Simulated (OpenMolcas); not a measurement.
# A workflow on BeH2 (beryllium dihydride)

Wanted: a single-point energy (UHF/STO-3G), then a single-point energy (CASSCF(2,2)/STO-3G), then a single-point energy (CASPT2(2,2)/STO-3G), then a single-point energy (SC-NEVPT2(2,2)/STO-3G), then the energy (MRCI(2,2)/STO-3G) of BeH2 (beryllium dihydride). 

The results are computed with OpenMolcas 26.06.

### Step 1. The system as given

BeH2: 3 atoms, total charge 0, spin state singlet. As SMILES, `[BeH2]`. The Be1–H3 distance was set to 3.199 Å, away from the relaxed value. At this shape a bond of the SMILES string is far longer than usual.

Bond lengths: Be1–H2 1.279 Å.

### Step 2. A single-point energy at UHF/STO-3G (run 1)

Input file geom.xyz:

```xyz
3

Be     1.068366     1.411975     0.741538
H      1.778376     2.354455     1.234828
H     -0.711220    -0.941840    -0.493870
```

Input file step1.inp:

```
&GATEWAY
  BASLIB=$CurrDir
  COORD=geom.xyz
  BASIS=STO-3G
  GROUP=NoSym

&SEWARD

&SCF
  UHF
  SCRAMBLE=0.25
  PRORBITALS=1 1
```

The basis set STO-3G is read from a file made from the Basis Set Exchange's data (not shown).

On the command line:

```
$ export MOLCAS_MEM=1860
$ pymolcas step1.inp > step1.log
```

Standard output:

```text
--- Start Module: gateway ---
[...]
--- Stop Module: gateway /rc=_RC_ALL_IS_WELL_ ---
--- Start Module: seward ---
[...]
      Basis functions            7
--- Stop Module: seward /rc=_RC_ALL_IS_WELL_ ---
--- Start Module: scf ---
[...]
       Convergence after  18 Iterations
[...]
::    Total SCF energy                                -15.4034554618
[...]
      Total spin, S                                     0.6067411388
[...]
      Total electronic charge=    6.000000
      Total            charge=   -0.000000
[...]
      Dipole Moment (debye):
      Origin of the operator (angstrom)=    0.9706    1.2830    0.6737
                   X= -2.9932E-01               Y= -3.9756E-01               Z= -2.0799E-01           Total=  5.3936E-01
      Quadrupole Moment (debye*angstrom):
[...]
--- Stop Module: scf /rc=_RC_ALL_IS_WELL_ ---
[...]
```

Run time: 1.6 s. Hardware: 1 thread of Arm Neoverse V2, shared host; peak memory 0.37 GiB.

### Step 3. A single-point energy at CASSCF(2,2)/STO-3G (run 2)

geom.xyz is that of step 2.

Input file step2.inp:

```
* BeH2 CASSCF
>>> EXPORT MOLCAS_PRINT=2
&GATEWAY
BasLib
$CurrDir
Coord
geom.xyz
Basis
STO-3G
Group
NoSym
&SEWARD
&RASSCF
FileOrb
$CurrDir/step1.UnaOrb
Spin
1
Nactel
2 0 0
Inactive
2
Ras2
2
OrbListing
Nothing
```

The basis set STO-3G is read from a file made from the Basis Set Exchange's data (not shown).

On the command line:

```
$ export MOLCAS_MEM=1860
$ pymolcas step2.inp > step2.log
```

Standard output:

```text
--- Start Module: gateway ---
[...]
--- Stop Module: gateway /rc=_RC_ALL_IS_WELL_ ---
--- Start Module: seward ---
[...]
      Basis functions            7
--- Stop Module: seward /rc=_RC_ALL_IS_WELL_ ---
--- Start Module: rasscf ---
[...]
      Number of active orbitals                  2
[...]
      Spin quantum number                      0.0
[...]
      Active orbitals                            2
[...]
      Number of CSFs                             3
[...]
      Number of root(s) required                 1
[...]
      Convergence after  7 iterations
[...]
      printout of CI-coefficients larger than  0.05 for root  1
      energy=     -15.407967
      conf/sym  11     Coeff  Weight
             1  20  -0.80894 0.65439
             3  02   0.58789 0.34561
      Natural orbitals and occupation numbers for root  1
      sym 1:   1.308773   0.691227
      ************************************************************************************************************************
      *                                                    Final results                                                     *
[...]
::    RASSCF root number  1 Total energy:    -15.40796679
[...]
      Total electronic charge=    6.000000
      Total            charge=   -0.000000
[...]
      Dipole Moment (debye):
      Origin of the operator (angstrom)=    0.9706    1.2830    0.6737
                   X= -2.6159E-01               Y= -3.4799E-01               Z= -1.8184E-01           Total=  4.7180E-01
      Quadrupole Moment (debye*angstrom):
[...]
--- Stop Module: rasscf /rc=_RC_ALL_IS_WELL_ ---
[...]
```

Wall time 1.4 s (1 thread of Arm Neoverse V2, shared host); peak memory 0.37 GiB.

### Step 4. The energy at CASPT2(2,2)/STO-3G (run 3)

geom.xyz is that of step 3.

Input file step3.input:

```
&GATEWAY
BasLib=$CurrDir
Coord=geom.xyz
Basis=STO-3G
Group=NoSym
&SEWARD
&RASSCF
FileOrb=$CurrDir/step2.RasOrb
Spin=1
Nactel=2 0 0
Inactive=2
Ras2=2
OrbListing=Nothing
&CASPT2
Imaginary=0.1
Frozen=0
```

The basis set STO-3G is read from a file made from the Basis Set Exchange's data (not shown).

On the command line:

```
$ export MOLCAS_MEM=1860
$ pymolcas step3.input > step3.log
```

Standard output:

```text
--- Start Module: gateway ---
[...]
--- Stop Module: gateway /rc=_RC_ALL_IS_WELL_ ---
[...]
      Basis functions            7
[...]
--- Start Module: rasscf ---
[...]
      Number of active orbitals                  2
[...]
      Spin quantum number                      0.0
[...]
      Active orbitals                            2
[...]
      Number of CSFs                             3
[...]
      Number of root(s) required                 1
[...]
      Convergence after  4 iterations
[...]
      printout of CI-coefficients larger than  0.05 for root  1
      energy=     -15.407967
      conf/sym  11     Coeff  Weight
             1  20  -0.80894 0.65439
             3  02   0.58789 0.34561
      Natural orbitals and occupation numbers for root  1
      sym 1:   1.308773   0.691227
      ************************************************************************************************************************
      *                                                    Final results                                                     *
[...]
::    RASSCF root number  1 Total energy:    -15.40796679
[...]
      Total electronic charge=    6.000000
      Total            charge=   -0.000000
[...]
      Dipole Moment (debye):
      Origin of the operator (angstrom)=    0.9706    1.2830    0.6737
                   X= -2.6158E-01               Y= -3.4799E-01               Z= -1.8183E-01           Total=  4.7179E-01
      Quadrupole Moment (debye*angstrom):
[...]
--- Stop Module: rasscf /rc=_RC_ALL_IS_WELL_ ---
--- Start Module: caspt2 ---
[...]
      E2 (Variational):          -0.0127287750
      Total energy:             -15.4206955673
[...]
      Reference weight:           0.99299
[...]
::    CASPT2 Root  1     Total energy:    -15.42069557
[...]
--- Stop Module: caspt2 /rc=_RC_ALL_IS_WELL_ ---
[...]
```

Wall time 1.5 s (1 thread of Arm Neoverse V2, shared host); peak memory 0.37 GiB.

### Step 5. A single-point energy at SC-NEVPT2(2,2)/STO-3G (run 4)

geom.xyz is that of step 4.

Input file step4.input:

```
>>> EXPORT MOLCAS_PRINT=2
&GATEWAY
BASLIB = $CurrDir
COORD = geom.xyz
BASIS = STO-3G
GROUP = NoSym
&SEWARD
&RASSCF
FILEORB = $CurrDir/step2.RasOrb
SPIN = 1
NACTEL = 2 0 0
INACTIVE = 2
RAS2 = 2
ORBLISTING = Nothing
&CASPT2
SC-NEVPT2
FROZEN = 0
```

The basis set STO-3G is read from a file made from the Basis Set Exchange's data (not shown).

On the command line:

```
$ export MOLCAS_MEM=1860
$ pymolcas step4.input > step4.log
```

Standard output:

```text
--- Start Module: gateway ---
[...]
--- Stop Module: gateway /rc=_RC_ALL_IS_WELL_ ---
[...]
      Basis functions            7
[...]
--- Start Module: rasscf ---
[...]
      Number of active orbitals                  2
[...]
      Spin quantum number                      0.0
[...]
      Active orbitals                            2
[...]
      Number of CSFs                             3
[...]
      Number of root(s) required                 1
[...]
      Convergence after  4 iterations
[...]
      printout of CI-coefficients larger than  0.05 for root  1
      energy=     -15.407967
      conf/sym  11     Coeff  Weight
             1  20  -0.80894 0.65439
             3  02   0.58789 0.34561
      Natural orbitals and occupation numbers for root  1
      sym 1:   1.308773   0.691227
      ************************************************************************************************************************
      *                                                    Final results                                                     *
[...]
::    RASSCF root number  1 Total energy:    -15.40796679
[...]
      Total electronic charge=    6.000000
      Total            charge=   -0.000000
[...]
      Dipole Moment (debye):
      Origin of the operator (angstrom)=    0.9706    1.2830    0.6737
                   X= -2.6158E-01               Y= -3.4799E-01               Z= -1.8183E-01           Total=  4.7179E-01
      Quadrupole Moment (debye*angstrom):
[...]
--- Stop Module: rasscf /rc=_RC_ALL_IS_WELL_ ---
--- Start Module: caspt2 ---
[...]
      E2 (Variational):          -0.0123753004
[...]
      E2 (Variational):          -0.0123717491
      Total energy:             -15.4203385414
[...]
      Reference weight:           0.99342
[...]
::    SC-NEVPT2 Root  1     Total energy:    -15.42033854
[...]
--- Stop Module: caspt2 /rc=_RC_ALL_IS_WELL_ ---
[...]
```

It took 1.5 s on 1 thread of Arm Neoverse V2, shared host; peak memory 0.37 GiB.

### Step 6. The energy at MRCI(2,2)/STO-3G (run 5)

geom.xyz is that of step 5.

Input file step5.inp:

```
&gateway
  baslib = $CurrDir
  coord = geom.xyz
  basis = STO-3G
  group = NoSym

&seward

&rasscf
  fileorb = $CurrDir/step2.RasOrb
  spin = 1
  nactel = 2 0 0
  inactive = 2
  ras2 = 2
  orblisting = Nothing

&motra
  lumorb
  frozen = 0

&guga
  electrons = 6
  spin = 1
  inactive = 2
  active = 2
  ciall = 1

&mrci
  sdci
```

The basis set STO-3G is read from a file made from the Basis Set Exchange's data (not shown).

On the command line:

```
$ export MOLCAS_MEM=1860
$ pymolcas step5.inp > step5.log
```

Standard output:

```text
--- Start Module: gateway ---
[...]
--- Stop Module: gateway /rc=_RC_ALL_IS_WELL_ ---
[...]
      Basis functions            7
[...]
      Number of active orbitals                  2
[...]
      Spin quantum number                      0.0
[...]
      Active orbitals                            2
[...]
      Number of CSFs                             3
[...]
      Number of root(s) required                 1
[...]
      Convergence after  4 iterations
[...]
      printout of CI-coefficients larger than  0.05 for root  1
      energy=     -15.407967
      conf/sym  11     Coeff  Weight
             1  20  -0.80894 0.65439
             3  02   0.58789 0.34561
      Natural orbitals and occupation numbers for root  1
      sym 1:   1.308773   0.691227
      ************************************************************************************************************************
      *                                                    Final results                                                     *
[...]
::    RASSCF root number  1 Total energy:    -15.40796679
[...]
      Dipole Moment (debye):
      Origin of the operator (angstrom)=    0.9706    1.2830    0.6737
                   X= -2.6158E-01               Y= -3.4799E-01               Z= -1.8183E-01           Total=  4.7179E-01
      Quadrupole Moment (debye*angstrom):
[...]
--- Start Module: guga ---
[...]
--- Stop Module: guga /rc=_RC_ALL_IS_WELL_ ---
[...]
       (But an ACPF correction will be computed)
       USE THE DEFAULT ACPF G-VALUE GFAC=  0.33333333333333331
[...]
                      CI ENERGY:   -15.42836666
[...]
                ACPF CORRECTION:    -0.00031846
[...]
      Total electronic charge=    6.000000
      Total            charge=   -0.000000
[...]
     ACPF CORRECTION:     -0.00031846
[...]
  CI State   1     Total energy:    -15.42836666     QDav:     -0.00048145     QACPF:     -0.00031846
[...]
```

Wall time 1.5 s (1 thread of Arm Neoverse V2, shared host); peak memory 0.37 GiB.

### Step 7. Summary of results

| quantity | value |
| --- | --- |
| run 1, UHF/STO-3G: total energy | -15.40346 Eh |
| run 1, UHF/STO-3G: dipole moment | 0.54 D |
| run 1, UHF/STO-3G: HOMO energy | -7.51 eV |
| run 1, UHF/STO-3G: LUMO energy | 5.29 eV |
| run 1, UHF/STO-3G: HOMO–LUMO gap | 12.80 eV |
| run 1, UHF/STO-3G: ⟨S²⟩ | 0.975 |
| run 2, CASSCF(2,2)/STO-3G: total energy | -15.40797 Eh |
| run 2, CASSCF(2,2)/STO-3G: dipole moment (CASSCF density) | 0.47 D |
| run 3, CASPT2(2,2)/STO-3G: total energy | -15.42070 Eh |
| run 3, CASPT2(2,2)/STO-3G: dipole moment (CASSCF density) | 0.47 D |
| run 4, SC-NEVPT2(2,2)/STO-3G: total energy | -15.42034 Eh |
| run 4, SC-NEVPT2(2,2)/STO-3G: dipole moment (CASSCF density) | 0.47 D |
| run 5, MRCI(2,2)/STO-3G: total energy | -15.42837 Eh |
| run 5, MRCI(2,2)/STO-3G: dipole moment (CASSCF density) | 0.47 D |

**Reading.** ⟨S²⟩ (run 1, UHF/STO-3G) is 0.97 where a pure singlet has 0.00: the reference is spin-contaminated. Mulliken charges (run 5, MRCI(2,2)/STO-3G) of the CASSCF density run from -0.06 on H2 to +0.07 on Be1; they depend strongly on the basis.
